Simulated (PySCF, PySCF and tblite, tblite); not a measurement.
# C₇H₁₂O: conformers and averaged spectra, part 3 of 4

PySCF and tblite. Atoms count from 0. The steps go on from the part before.

### Step 7. Shieldings, conformer 2: PBE0/pcSseg-1

The job: settings as JSON, then the geometry in Å.

```
{"job": {"xc": "PBE0", "basis": "pcSseg-1", "kind": "nmr", "pop": false}, "charge": 0, "multiplicity": 1}
C     -1.648351    -0.290122     1.605791
C     -1.395921    -0.413577     0.312295
C     -2.345848     0.076471    -0.737500
C     -0.127842    -1.045310    -0.189844
C      0.835018    -0.001956    -0.759012
C      1.425903     0.988429     0.253046
C      2.765030     0.339918    -0.103014
O      2.136307    -0.540872    -1.035339
H     -0.967850    -0.651504     2.358394
H     -2.552827     0.169388     1.967212
H     -3.262265     0.449695    -0.288450
H     -2.594955    -0.729184    -1.426772
H     -1.892567     0.880148    -1.316536
H      0.380739    -1.569096     0.621158
H     -0.348208    -1.769255    -0.977374
H      0.414171     0.459915    -1.659513
H      1.332933     2.037882    -0.012350
H      1.091913     0.837069     1.275792
H      3.257771    -0.209697     0.704227
H      3.491700     0.992338    -0.595246
```

The program printed:

```text
coarse grid: 16128 points
cycle   1  E = -348.5253570279  dE =  1.030e+00  |g| = 6.517e-01  |ddm| = 3.889e+00
cycle   2  E = -348.4578178780  dE =  6.754e-02  |g| = 9.074e-01  |ddm| = 1.381e+00
cycle   3  E = -348.6132937038  dE = -1.555e-01  |g| = 1.183e-01  |ddm| = 8.851e-01
cycle   4  E = -348.6159205890  dE = -2.627e-03  |g| = 3.474e-02  |ddm| = 1.178e-01
cycle   5  E = -348.6161955970  dE = -2.750e-04  |g| = 8.405e-03  |ddm| = 3.938e-02
cycle   6  E = -348.6162066102  dE = -1.101e-05  |g| = 4.823e-03  |ddm| = 9.720e-03
cycle   7  E = -348.6162122557  dE = -5.645e-06  |g| = 4.830e-04  |ddm| = 3.950e-03
final grid: 154128 points
cycle   8  E = -348.6778144516  dE = -4.607e-05  |g| = 1.293e-02  |ddm| = 3.568e-02
cycle   9  E = -348.6777801543  dE =  3.430e-05  |g| = 1.890e-02  |ddm| = 2.310e-02
cycle  10  E = -348.6778484675  dE = -6.831e-05  |g| = 1.980e-03  |ddm| = 1.446e-02
cycle  11  E = -348.6778492949  dE = -8.274e-07  |g| = 2.187e-04  |ddm| = 1.774e-03
cycle  12  E = -348.6778493007  dE = -5.753e-09  |g| = 1.466e-04  |ddm| = 3.048e-04
cycle  13  E = -348.6778493059  dE = -5.204e-09  |g| = 3.538e-05  |ddm| = 1.515e-04
cycle  14  E = -348.6778493062  dE = -2.925e-10  |g| = 7.283e-06  |ddm| = 3.601e-05
converged SCF energy = -348.6778493062

GIAO shielding tensors (ppm)
atom      isotropic    diamagn.    paramagn.     s11        s22        s33       span
  0 C       67.185     253.480    -186.295    -34.243     94.940    140.859    175.103
  1 C       37.143     262.909    -225.765    -84.312     32.064    163.678    247.991
  2 C      161.356     246.441     -85.085    143.693    153.250    187.124     43.430
  3 C      135.351     247.891    -112.540    115.335    134.304    156.414     41.079
  4 C      105.109     248.002    -142.894     76.779     86.487    152.059     75.280
  5 C      159.841     248.423     -88.582    146.487    149.622    183.414     36.927
  6 C      117.665     248.745    -131.080     89.820     93.949    169.225     79.405
  7 O      295.917     399.732    -103.815    235.483    290.867    361.401    125.918
  8 H       26.602      32.690      -6.088     23.186     25.496     31.126      7.940
  9 H       26.578      31.135      -4.557     23.906     25.281     30.547      6.641
 10 H       29.905      29.445       0.460     25.944     28.464     35.308      9.364
 11 H       30.020      28.690       1.330     26.230     28.319     35.512      9.281
 12 H       29.986      30.740      -0.754     25.251     30.099     34.607      9.356
 13 H       29.299      33.434      -4.135     26.544     28.824     32.528      5.983
 14 H       29.066      31.808      -2.742     26.392     28.217     32.590      6.198
 15 H       26.802      33.060      -6.259     22.812     27.396     30.197      7.384
 16 H       29.197      31.040      -1.843     26.069     27.691     33.829      7.760
 17 H       29.410      32.346      -2.936     26.695     29.130     32.405      5.711
 18 H       27.048      29.446      -2.398     24.198     24.702     32.246      8.048
 19 H       26.939      28.517      -1.579     24.077     25.045     31.694      7.616
```

It took 30 s on 1 thread of Arm Neoverse V1, shared host; peak memory 0.86 GiB.

Key values: HOMO -6.90 eV, LUMO 0.41 eV; dipole 1.69 D.

### Step 8. Shieldings, conformer 3: PBE0/pcSseg-1

The job: settings as JSON, then the geometry in Å.

```
{"job": {"xc": "PBE0", "basis": "pcSseg-1", "kind": "nmr", "pop": false}, "charge": 0, "multiplicity": 1}
C      1.841739     1.169128    -0.057878
C      1.320358    -0.043670     0.048356
C      1.527158    -1.108070    -0.982345
C      0.461990    -0.437670     1.218729
C     -1.040035    -0.329947     0.927912
C     -1.546613     0.978739     0.307380
C     -2.004240     0.090867    -0.850308
O     -1.484676    -1.076984    -0.213751
H      1.702418     1.920987     0.701680
H      2.442708     1.456658    -0.904201
H      0.569435    -1.546652    -1.255778
H      2.148351    -1.904437    -0.571458
H      2.014102    -0.709877    -1.868889
H      0.672741    -1.472590     1.495441
H      0.669478     0.206456     2.075714
H     -1.594437    -0.643636     1.822400
H     -2.339311     1.479360     0.856227
H     -0.760778     1.684148     0.052490
H     -1.519261     0.278056    -1.812404
H     -3.086276     0.019812    -0.992352
```

The program printed:

```text
coarse grid: 16128 points
cycle   1  E = -348.5264134709  dE =  1.038e+00  |g| = 6.507e-01  |ddm| = 3.887e+00
cycle   2  E = -348.4535352443  dE =  7.288e-02  |g| = 9.180e-01  |ddm| = 1.430e+00
cycle   3  E = -348.6144439359  dE = -1.609e-01  |g| = 1.176e-01  |ddm| = 9.517e-01
cycle   4  E = -348.6169653994  dE = -2.521e-03  |g| = 3.459e-02  |ddm| = 1.117e-01
cycle   5  E = -348.6172340676  dE = -2.687e-04  |g| = 6.648e-03  |ddm| = 3.769e-02
cycle   6  E = -348.6172414774  dE = -7.410e-06  |g| = 3.426e-03  |ddm| = 9.240e-03
cycle   7  E = -348.6172444396  dE = -2.962e-06  |g| = 5.911e-04  |ddm| = 3.273e-03
final grid: 154128 points
cycle   8  E = -348.6785653160  dE = -4.796e-05  |g| = 1.317e-02  |ddm| = 3.881e-02
cycle   9  E = -348.6785281185  dE =  3.720e-05  |g| = 1.930e-02  |ddm| = 2.457e-02
cycle  10  E = -348.6786013918  dE = -7.327e-05  |g| = 1.963e-03  |ddm| = 1.519e-02
cycle  11  E = -348.6786022351  dE = -8.434e-07  |g| = 2.000e-04  |ddm| = 1.729e-03
cycle  12  E = -348.6786022410  dE = -5.868e-09  |g| = 1.279e-04  |ddm| = 3.180e-04
cycle  13  E = -348.6786022447  dE = -3.707e-09  |g| = 4.198e-05  |ddm| = 1.469e-04
cycle  14  E = -348.6786022451  dE = -4.002e-10  |g| = 8.654e-06  |ddm| = 4.567e-05
converged SCF energy = -348.6786022451

GIAO shielding tensors (ppm)
atom      isotropic    diamagn.    paramagn.     s11        s22        s33       span
  0 C       67.379     253.297    -185.919    -36.178     95.804    142.510    178.687
  1 C       32.939     261.801    -228.862    -89.710     24.703    163.825    253.534
  2 C      158.823     246.572     -87.749    143.039    146.395    187.035     43.997
  3 C      139.913     248.054    -108.141    130.213    137.555    151.970     21.757
  4 C      103.162     247.036    -143.874     72.815     86.694    149.977     77.162
  5 C      162.900     251.956     -89.056    143.722    159.387    185.592     41.871
  6 C      118.280     246.843    -128.563     91.716     94.788    168.336     76.620
  7 O      297.523     399.271    -101.748    233.187    303.419    355.962    122.775
  8 H       26.787      32.101      -5.314     22.978     25.703     31.681      8.703
  9 H       26.274      31.218      -4.944     23.393     25.377     30.051      6.659
 10 H       28.739      30.486      -1.747     23.326     30.131     32.759      9.433
 11 H       29.767      28.383       1.384     26.225     27.367     35.710      9.485
 12 H       29.810      30.218      -0.408     26.250     28.165     35.016      8.766
 13 H       29.141      31.398      -2.257     25.747     28.296     33.382      7.634
 14 H       29.905      32.200      -2.295     25.907     28.576     35.234      9.327
 15 H       26.504      31.143      -4.639     23.212     26.701     29.599      6.387
 16 H       29.261      30.571      -1.310     25.463     27.579     34.741      9.277
 17 H       28.755      32.453      -3.698     24.312     30.354     31.598      7.286
 18 H       27.343      30.595      -3.252     24.599     25.245     32.186      7.587
 19 H       27.021      28.708      -1.687     24.167     24.897     31.998      7.831
```

Run time: 30 s. Hardware: 1 thread of Arm Neoverse V1, shared host; peak memory 0.89 GiB.

Key values: HOMO -6.86 eV, LUMO 0.42 eV; dipole 1.42 D.

### Step 9. Shieldings, conformer 4: PBE0/pcSseg-1

The job: settings as JSON, then the geometry in Å.

```
{"job": {"xc": "PBE0", "basis": "pcSseg-1", "kind": "nmr", "pop": false}, "charge": 0, "multiplicity": 1}
C     -2.574042    -0.898840     0.199169
C     -1.589483    -0.037137     0.397177
C     -1.679690     1.395480    -0.032618
C     -0.298202    -0.454551     1.045729
C      0.798681    -0.716683     0.013267
C      1.642714     0.474138    -0.465071
C      2.820484    -0.298753     0.130579
O      1.957795    -1.339708     0.588845
H     -2.499046    -1.927646     0.507913
H     -3.495382    -0.611228    -0.278637
H     -0.943083     1.603343    -0.807718
H     -1.476667     2.057599     0.808289
H     -2.667976     1.621598    -0.424072
H      0.046867     0.309425     1.745594
H     -0.439449    -1.384344     1.599162
H      0.395182    -1.335364    -0.798676
H      1.676544     0.625406    -1.540743
H      1.423807     1.413698     0.035686
H      3.345875     0.187291     0.957488
H      3.549924    -0.673047    -0.593731
```

The program printed:

```text
coarse grid: 16128 points
cycle   1  E = -348.5235889678  dE =  1.027e+00  |g| = 6.529e-01  |ddm| = 3.888e+00
cycle   2  E = -348.4535574603  dE =  7.003e-02  |g| = 9.150e-01  |ddm| = 1.433e+00
cycle   3  E = -348.6118034516  dE = -1.582e-01  |g| = 1.214e-01  |ddm| = 9.404e-01
cycle   4  E = -348.6146033671  dE = -2.800e-03  |g| = 3.443e-02  |ddm| = 1.242e-01
cycle   5  E = -348.6148704055  dE = -2.670e-04  |g| = 9.610e-03  |ddm| = 3.988e-02
cycle   6  E = -348.6148863845  dE = -1.598e-05  |g| = 5.062e-03  |ddm| = 1.127e-02
cycle   7  E = -348.6148926650  dE = -6.281e-06  |g| = 4.008e-04  |ddm| = 4.046e-03
final grid: 154128 points
cycle   8  E = -348.6767305335  dE = -4.161e-05  |g| = 1.344e-02  |ddm| = 3.540e-02
cycle   9  E = -348.6766928904  dE =  3.764e-05  |g| = 1.970e-02  |ddm| = 2.451e-02
cycle  10  E = -348.6767674482  dE = -7.456e-05  |g| = 2.145e-03  |ddm| = 1.567e-02
cycle  11  E = -348.6767684310  dE = -9.827e-07  |g| = 2.169e-04  |ddm| = 1.915e-03
cycle  12  E = -348.6767684352  dE = -4.187e-09  |g| = 1.687e-04  |ddm| = 2.814e-04
cycle  13  E = -348.6767684422  dE = -6.990e-09  |g| = 2.768e-05  |ddm| = 1.596e-04
cycle  14  E = -348.6767684423  dE = -1.729e-10  |g| = 7.279e-06  |ddm| = 3.308e-05
converged SCF energy = -348.6767684423

GIAO shielding tensors (ppm)
atom      isotropic    diamagn.    paramagn.     s11        s22        s33       span
  0 C       67.660     251.918    -184.258    -35.354     95.938    142.394    177.748
  1 C       35.257     261.680    -226.423    -89.573     32.696    162.646    252.220
  2 C      160.040     247.231     -87.190    143.010    152.330    184.780     41.770
  3 C      134.439     248.158    -113.719    119.335    132.254    151.729     32.394
  4 C       98.892     246.833    -147.941     70.796     85.397    140.484     69.688
  5 C      155.445     248.651     -93.206    137.350    147.103    181.882     44.532
  6 C      117.044     248.115    -131.071     89.405     92.773    168.954     79.549
  7 O      287.436     399.881    -112.445    218.346    284.340    359.622    141.277
  8 H       26.635      31.791      -5.156     23.280     25.265     31.361      8.081
  9 H       26.572      30.647      -4.075     23.637     25.374     30.706      7.069
 10 H       29.958      31.555      -1.597     25.511     30.622     33.741      8.230
 11 H       29.994      29.564       0.431     26.398     28.599     34.985      8.587
 12 H       29.878      29.883      -0.005     25.997     28.345     35.292      9.294
 13 H       29.398      32.611      -3.214     27.627     28.952     31.614      3.987
 14 H       29.040      32.778      -3.738     25.557     29.014     32.550      6.993
 15 H       27.014      33.066      -6.051     24.288     27.238     29.518      5.230
 16 H       28.933      30.879      -1.947     25.882     27.840     33.076      7.194
 17 H       29.368      31.811      -2.442     27.117     28.736     32.253      5.136
 18 H       26.984      28.847      -1.864     24.180     24.731     32.041      7.861
 19 H       26.872      28.479      -1.607     23.929     25.074     31.613      7.684
```

It took 29 s on 1 thread of Arm Neoverse V1, shared host; peak memory 0.86 GiB.

Key values: HOMO -6.97 eV, LUMO 0.41 eV; dipole 2.10 D.

### Step 10. Shieldings, conformer 5: PBE0/pcSseg-1

The job: settings as JSON, then the geometry in Å.

```
{"job": {"xc": "PBE0", "basis": "pcSseg-1", "kind": "nmr", "pop": false}, "charge": 0, "multiplicity": 1}
C     -1.828894     1.197495    -1.142169
C     -1.546929     0.320214    -0.193475
C     -2.271653     0.292924     1.118106
C     -0.459267    -0.705007    -0.367652
C      0.799360    -0.337383     0.417928
C      2.037447    -1.204198     0.143759
C      2.657783     0.093913    -0.376679
O      1.467569     0.827062    -0.087660
H     -1.295651     1.215105    -2.076843
H     -2.595978     1.942983    -1.017669
H     -1.596839     0.564165     1.929239
H     -2.654765    -0.706430     1.322995
H     -3.101728     0.993982     1.115814
H     -0.799018    -1.682451    -0.014673
H     -0.194315    -0.782331    -1.423403
H      0.563078    -0.212056     1.481096
H      2.514162    -1.627099     1.023953
H      1.891943    -1.978078    -0.605649
H      2.897394     0.112254    -1.443902
H      3.511152     0.471697     0.193849
```

The program printed:

```text
coarse grid: 16128 points
cycle   1  E = -348.5197707893  dE =  1.033e+00  |g| = 6.646e-01  |ddm| = 3.894e+00
cycle   2  E = -348.4373493321  dE =  8.242e-02  |g| = 9.529e-01  |ddm| = 1.469e+00
cycle   3  E = -348.6123034733  dE = -1.750e-01  |g| = 1.196e-01  |ddm| = 9.602e-01
cycle   4  E = -348.6149990726  dE = -2.696e-03  |g| = 3.413e-02  |ddm| = 1.120e-01
cycle   5  E = -348.6152659406  dE = -2.669e-04  |g| = 7.220e-03  |ddm| = 3.517e-02
cycle   6  E = -348.6152726314  dE = -6.691e-06  |g| = 4.730e-03  |ddm| = 9.056e-03
cycle   7  E = -348.6152781460  dE = -5.515e-06  |g| = 2.721e-04  |ddm| = 3.838e-03
final grid: 154128 points
cycle   8  E = -348.6768450062  dE = -4.700e-05  |g| = 1.311e-02  |ddm| = 3.739e-02
cycle   9  E = -348.6768132084  dE =  3.180e-05  |g| = 1.870e-02  |ddm| = 2.253e-02
cycle  10  E = -348.6768802995  dE = -6.709e-05  |g| = 2.089e-03  |ddm| = 1.357e-02
cycle  11  E = -348.6768812435  dE = -9.441e-07  |g| = 1.814e-04  |ddm| = 1.936e-03
cycle  12  E = -348.6768812463  dE = -2.768e-09  |g| = 1.419e-04  |ddm| = 2.420e-04
cycle  13  E = -348.6768812511  dE = -4.783e-09  |g| = 3.039e-05  |ddm| = 1.401e-04
cycle  14  E = -348.6768812513  dE = -2.181e-10  |g| = 7.330e-06  |ddm| = 3.277e-05
converged SCF energy = -348.6768812513

GIAO shielding tensors (ppm)
atom      isotropic    diamagn.    paramagn.     s11        s22        s33       span
  0 C       65.918     252.521    -186.603    -37.071     92.394    142.431    179.502
  1 C       38.737     260.958    -222.220    -81.396     36.523    161.085    242.480
  2 C      162.347     246.290     -83.944    142.992    156.766    187.282     44.290
  3 C      133.440     249.340    -115.900    118.943    128.710    152.667     33.724
  4 C      106.897     245.106    -138.209     79.724     89.239    151.729     72.005
  5 C      157.643     253.847     -96.204    139.745    150.066    183.118     43.373
  6 C      118.107     246.583    -128.476     89.508     95.156    169.658     80.150
  7 O      292.563     398.528    -105.965    237.561    284.339    355.789    118.228
  8 H       26.532      32.722      -6.190     23.179     25.287     31.129      7.950
  9 H       26.551      30.719      -4.168     23.783     25.244     30.626      6.844
 10 H       29.596      30.310      -0.714     25.045     29.460     34.283      9.238
 11 H       30.169      28.883       1.286     26.290     28.570     35.647      9.356
 12 H       29.850      29.085       0.765     25.901     28.388     35.261      9.360
 13 H       29.791      32.752      -2.961     26.518     29.625     33.230      6.713
 14 H       29.124      34.046      -4.921     25.759     29.715     31.899      6.140
 15 H       26.872      32.806      -5.934     23.077     27.584     29.954      6.877
 16 H       28.935      30.660      -1.726     25.812     27.250     33.742      7.930
 17 H       29.548      31.649      -2.101     26.813     28.337     33.495      6.681
 18 H       27.053      29.479      -2.426     24.147     24.653     32.359      8.212
 19 H       26.951      28.515      -1.564     24.144     24.849     31.859      7.715
```

It took 30 s on 1 thread of Arm Neoverse V1, shared host; peak memory 0.88 GiB.

Key values: HOMO -6.82 eV, LUMO 0.63 eV; dipole 2.10 D.

### Step 11. Shieldings, conformer 6: PBE0/pcSseg-1

The job: settings as JSON, then the geometry in Å.

```
{"job": {"xc": "PBE0", "basis": "pcSseg-1", "kind": "nmr", "pop": false}, "charge": 0, "multiplicity": 1}
C     -1.213908     0.851461    -1.374511
C     -1.419563    -0.042471    -0.421499
C     -2.792351    -0.328471     0.112602
C     -0.336860    -0.856134     0.232456
C      1.077338    -0.587418    -0.261492
C      1.721002     0.734372     0.181994
C      2.698648    -0.156957     0.949431
O      2.054479    -1.340535     0.476931
H     -0.237985     1.073716    -1.766018
H     -2.031653     1.404188    -1.805865
H     -3.028089    -1.386335     0.004504
H     -3.545054     0.252918    -0.412424
H     -2.842284    -0.086458     1.173866
H     -0.363892    -0.682274     1.312847
H     -0.546933    -1.919377     0.081057
H      1.156585    -0.805283    -1.332943
H      2.166138     1.325991    -0.613167
H      1.082297     1.363354     0.796258
H      2.655685    -0.080955     2.039972
H      3.741250    -0.109265     0.622966
```

The program printed:

```text
coarse grid: 16128 points
cycle   1  E = -348.5255501980  dE =  1.034e+00  |g| = 6.511e-01  |ddm| = 3.922e+00
cycle   2  E = -348.4593917111  dE =  6.616e-02  |g| = 9.031e-01  |ddm| = 1.451e+00
cycle   3  E = -348.6135500600  dE = -1.542e-01  |g| = 1.168e-01  |ddm| = 9.518e-01
cycle   4  E = -348.6161149547  dE = -2.565e-03  |g| = 3.351e-02  |ddm| = 1.214e-01
cycle   5  E = -348.6163769822  dE = -2.620e-04  |g| = 5.953e-03  |ddm| = 3.982e-02
cycle   6  E = -348.6163826859  dE = -5.704e-06  |g| = 3.099e-03  |ddm| = 7.359e-03
final grid: 154128 points
cycle   7  E = -348.6775598281  dE = -4.554e-05  |g| = 1.365e-02  |ddm| = 4.036e-02
cycle   8  E = -348.6775091842  dE =  5.064e-05  |g| = 2.082e-02  |ddm| = 2.848e-02
cycle   9  E = -348.6776002561  dE = -9.107e-05  |g| = 2.055e-03  |ddm| = 1.814e-02
cycle  10  E = -348.6776012279  dE = -9.717e-07  |g| = 2.415e-04  |ddm| = 1.873e-03
cycle  11  E = -348.6776012361  dE = -8.281e-09  |g| = 1.582e-04  |ddm| = 3.787e-04
cycle  12  E = -348.6776012417  dE = -5.557e-09  |g| = 3.434e-05  |ddm| = 1.571e-04
cycle  13  E = -348.6776012419  dE = -2.456e-10  |g| = 8.257e-06  |ddm| = 3.569e-05
converged SCF energy = -348.6776012419

GIAO shielding tensors (ppm)
atom      isotropic    diamagn.    paramagn.     s11        s22        s33       span
  0 C       72.901     255.626    -182.725    -27.559     92.267    153.994    181.553
  1 C       36.273     261.943    -225.671    -84.907     32.548    161.177    246.085
  2 C      158.399     245.133     -86.734    139.419    147.127    188.651     49.232
  3 C      138.986     249.122    -110.136    125.169    127.871    163.917     38.748
  4 C      104.471     247.976    -143.505     73.872     86.456    153.086     79.214
  5 C      157.033     248.988     -91.955    140.793    148.258    182.049     41.256
  6 C      116.540     248.458    -131.919     89.373     91.560    168.686     79.313
  7 O      299.955     400.058    -100.103    231.717    304.992    363.156    131.440
  8 H       27.354      34.698      -7.344     24.333     25.876     31.852      7.519
  9 H       26.625      31.350      -4.726     24.490     25.157     30.227      5.736
 10 H       29.863      28.100       1.763     26.129     28.384     35.076      8.947
 11 H       29.847      28.732       1.115     25.969     28.437     35.135      9.166
 12 H       29.841      28.893       0.948     26.116     28.472     34.933      8.817
 13 H       29.364      33.183      -3.818     25.926     30.290     31.877      5.951
 14 H       29.241      32.000      -2.759     25.536     29.191     32.995      7.459
 15 H       26.574      33.056      -6.482     23.588     27.401     28.733      5.145
 16 H       28.856      31.111      -2.254     25.835     27.494     33.240      7.406
 17 H       29.500      32.166      -2.666     27.272     28.695     32.533      5.261
 18 H       26.953      29.417      -2.464     24.235     24.614     32.009      7.773
 19 H       26.878      28.398      -1.520     23.925     24.955     31.755      7.830
```

Wall time 29 s (1 thread of Arm Neoverse V1, shared host); peak memory 0.88 GiB.

In short: HOMO -7.05 eV, LUMO 0.51 eV; dipole 1.63 D.

(Continued in part 4 of 4.)
